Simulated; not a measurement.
CH6OSb2, SMILES [CH3][Sb]([OH])[SbH2]: vertical energies of changing the electron count, run with the Python package of the program (0.2.0).

`ip.py`
```python
import dft as az
from ase import Atoms

BASIS = "def2-SVPD"
FUNCTIONAL = "pbe"
VDW = "d4"


def total_energy(molecule, charge=0, unpaired=0):
    calc = molecule.calculation().basis(gaussian=BASIS).functional(FUNCTIONAL, dispersion=VDW)
    if charge:
        calc = calc.charge(charge)
    if unpaired:
        calc = calc.spin("collinear", total=unpaired)
    report = calc.run(threads=1).report
    if report["published_state_doubts"]:
        print("  doubts:", report["published_state_doubts"])
    return report["free_energy_ev"]


def main() -> None:
    atoms = Atoms(["C", "Sb", "O", "Sb", "H", "H", "H", "H", "H", "H"], positions=[
        [-1.0177, 0.1096, -0.9629],
        [-0.7729, -0.8069, 0.941],
        [0.5023, -2.1305, 0.1321],
        [1.3805, 0.9847, 1.6109],
        [-1.7314, -0.4799, -1.6183],
        [-1.5315, 1.1655, -0.8218],
        [-0.0635, 0.2806, -1.4832],
        [1.0595, -2.4832, 0.9195],
        [0.2972, 2.381, 1.2821],
        [1.9604, 0.928, 0.0036],
    ])
    geometry = az.Crystal.molecule_from_ase(atoms)

    parent = total_energy(geometry, 0, 0)
    cation = total_energy(geometry, 1, 1)
    print(f"E(N)   = {parent:.5f} eV")
    print(f"E(N-1) = {cation:.5f} eV  (1 unpaired)")
    print(f"vertical ionisation energy {cation - parent:.3f} eV")
    anion = total_energy(geometry, -1, 1)
    print(f"E(N+1) = {anion:.5f} eV  (1 unpaired)")
    print(f"vertical electron affinity {parent - anion:.3f} eV" + ("" if anion < parent else " (unbound in this basis)"))
    print(f"fundamental gap IP - EA = {cation + anion - 2 * parent:.3f} eV")


if __name__ == "__main__":
    main()
```

What does it cost to change the electron count at this fixed geometry?

At this unrelaxed geometry removing an electron costs 7.99 eV and adding one releases 0.04 eV.

The output:

```console
$ python ip.py
E(N)   = -16251.23065 eV
E(N-1) = -16243.24078 eV  (1 unpaired)
vertical ionisation energy 7.990 eV
E(N+1) = -16251.27538 eV  (1 unpaired)
vertical electron affinity 0.045 eV
fundamental gap IP - EA = 7.945 eV
```

Total energies depend on the basis set; only differences at equal settings carry meaning. The geometry is a force-field or estimated start, not a minimum of this method, and the basis set is short of its limit. All parts are taken at fixed geometry, without zero-point energy. At an unrelaxed start these energies can be a whole eV from those at the minimum, and a small affinity can change sign. def2 sets replace the cores of elements past krypton by effective core potentials. The whole script took 44 s on 1 thread of Arm Neoverse V1, on a shared host, peak memory 0.4 GiB.
